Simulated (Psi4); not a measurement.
**GeS (germanium sulfide) at wB97M-V/aug-cc-pVTZ**

What is the vertical electron affinity of GeS (germanium sulfide) at wB97M-V/aug-cc-pVTZ? 

The results are computed with Psi4 1.11.

3 further runs of the same task are left out: 1 that didn't finish, 2 set aside as unsound or not needed.

## 1. The molecule

GeS has 2 atoms, charge 0, and is taken as a singlet. As SMILES, `[S+]#[Ge-]`. Geometry: the measured bond length.

Bond lengths: S1–Ge2 2.012 Å.

## 2. The energy at wB97M-V/aug-cc-pVTZ

Input file ges.py:

```python
import psi4

psi4.set_memory(1600000000)
psi4.set_num_threads(1)
psi4.core.set_output_file('run.log', False)

mol = psi4.geometry("""
0 1
S
Ge 1 2.012086
symmetry c1
no_reorient
no_com
""")

options = {'basis': 'aug-cc-pVTZ', 'puream': True, 'e_convergence': 1e-09, 'd_convergence': 1e-08, 'scf_type': 'pk', 'dft_radial_points': 99, 'dft_spherical_points': 590}
psi4.set_options(options)

E = psi4.energy('wb97m-v', molecule=mol)
print(f'wb97m-v energy: {E:.10f} Eh')
```

On the command line:

```console
$ python ges.py
```

run.log:

```text
[...]
  Running in c1 symmetry.
[...]
  Nuclear repulsion =  134.655641887593276
[...]
  Multiplicity = 1
[...]
  Nalpha       = 24
  Nbeta        = 24
[...]
    Number of basis functions: 109
[...]
   @RKS iter   1: -2473.83550853411725   -2.52837e+00   2.00236e-02 ADIIS/DIIS
[...]
   @RKS iter  11: -2475.15335942157981   -7.91260e-11   5.78662e-09 DIIS
[...]
    Orbital Energies [Eh]
    ---------------------
    Doubly Occupied:
       1A   -399.380593     2A    -89.192855     3A    -50.107986
       4A    -44.512273     5A    -44.512273     6A    -44.509400
       7A     -8.107227     8A     -6.433201     9A     -6.013695
      10A     -6.013695    11A     -6.013645    12A     -4.569249
      13A     -4.569249    14A     -4.560245    15A     -1.364732
      16A     -1.364731    17A     -1.359117    18A     -1.358091
      19A     -1.358091    20A     -0.820098    21A     -0.558196
      22A     -0.368854    23A     -0.368854    24A     -0.368528
[...]
  @RKS Final Energy: -2475.15335942157981
   => Energetics <=
    Nuclear Repulsion Energy =            134.6556418875932764
    One-Electron Energy =               -3712.8065379899444451
    Two-Electron Energy =                1185.6033735058404091
    DFT Exchange-Correlation Energy =     -82.8069709677980796
    Empirical Dispersion Energy =           0.0000000000000000
    VV10 Nonlocal Energy =                  0.2011341427288504
    Total Energy =                      -2475.1533594215798075
[...]
 Multipole Moments:
 ------------------------------------------------------------------------------------
     Multipole            Electronic (a.u.)      Nuclear  (a.u.)        Total (a.u.)
 ------------------------------------------------------------------------------------
 L = 1.  Multiply by 2.5417464519 to convert [e a0] to [Debye]
 Dipole X            :          0.0000000            0.0000000            0.0000000
 Dipole Y            :          0.0000000            0.0000000            0.0000000
 Dipole Z            :          6.6637638           -5.7319003            0.9318634
 Magnitude           :                                                    0.9318634
[...]
```

On the terminal:

```text
wb97m-v energy: -2475.1533594216 Eh
```

Run time: 2.5 min. Hardware: 1 thread of Intel Xeon Platinum 8259CL at 2.50GHz (Skylake/Cascade Lake), shared host; peak memory 1.5 GiB.

## 3. The doublet anion

Input file ges.in:

```
memory 1.6 GB

molecule {
  -1 2
  S
  Ge 1 2.012086
  symmetry c1
  no_reorient
  no_com
}

set reference uks
set puream true
set e_convergence 1e-09
set d_convergence 1e-08
set scf_type pk
set dft_radial_points 99
set dft_spherical_points 590
set maxiter 100

e_tot, wfn = energy("wb97m-v/aug-cc-pVTZ", return_wfn=True)
```

On the command line:

```console
$ psi4 ges.in ges.out -n 1
```

ges.out:

```text
[...]
  Running in c1 symmetry.
[...]
  Nuclear repulsion =  134.655641887593276
[...]
  Multiplicity = 2
[...]
  Nalpha       = 25
  Nbeta        = 24
[...]
    Number of basis functions: 109
[...]
   @UKS iter   1: -2473.67893725357953   -2.37180e+00   2.05753e-02 DIIS/ADIIS
[...]
   @UKS iter  16: -2475.17120320224558   -8.18545e-12   3.98795e-09 DIIS
[...]
   @S^2 Observed:                7.533625521E-01
[...]
    Orbital Energies [Eh]
    ---------------------
    Alpha Occupied:
       1A   -399.141834     2A    -88.970942     3A    -49.869803
       4A    -44.274668     5A    -44.273722     6A    -44.271889
       7A     -7.887170     8A     -6.194966     9A     -5.794254
      10A     -5.794226    11A     -5.793116    12A     -4.332808
      13A     -4.327396    14A     -4.324471    15A     -1.127110
      16A     -1.125373    17A     -1.123630    18A     -1.121846
      19A     -1.119241    20A     -0.609000    21A     -0.350473
      22A     -0.175788    23A     -0.165017    24A     -0.159696
      25A     -0.015611
    Alpha Virtual:
[...]
  @UKS Final Energy: -2475.17120320224558
   => Energetics <=
    Nuclear Repulsion Energy =            134.6556418875932764
    One-Electron Energy =               -3723.7800776672047505
    Two-Electron Energy =                1196.6384286512109156
    DFT Exchange-Correlation Energy =     -82.8884754530418775
    Empirical Dispersion Energy =           0.0000000000000000
    VV10 Nonlocal Energy =                  0.2032793791967090
    Total Energy =                      -2475.1712032022451240
[...]
 Multipole Moments:
 ------------------------------------------------------------------------------------
     Multipole            Electronic (a.u.)      Nuclear  (a.u.)        Total (a.u.)
 ------------------------------------------------------------------------------------
 L = 1.  Multiply by 2.5417464519 to convert [e a0] to [Debye]
 Dipole X            :         -0.0000000            0.0000000           -0.0000000
 Dipole Y            :          0.0000000            0.0000000            0.0000000
 Dipole Z            :          6.2899335           -5.7319003            0.5580331
 Magnitude           :                                                    0.5580331
[...]
```

Wall time 3.2 min (1 thread of Intel Xeon Platinum 8259CL at 2.50GHz (Skylake/Cascade Lake), shared host); peak memory 1.5 GiB.

## 4. What came out

Level: wB97M-V/aug-cc-pVTZ.

| quantity | value |
| --- | --- |
| singlet GeS: total energy | -2475.15336 Eh |
| singlet GeS: dipole moment | 2.37 D |
| singlet GeS: HOMO energy | -10.03 eV |
| singlet GeS: LUMO energy | -0.60 eV |
| singlet GeS: HOMO–LUMO gap | 9.43 eV |
| doublet anion: total energy | -2475.17120 Eh |
| doublet anion: HOMO energy (highest over α and β) | -0.42 eV |
| doublet anion: LUMO energy (lowest over α and β) | 3.68 eV |
| doublet anion: ⟨S²⟩ | 0.753 |
| vertical electron affinity (to the doublet anion) | 0.486 eV |

In words: At fixed nuclei the extra electron is bound by 0.49 eV (46.8 kJ/mol).
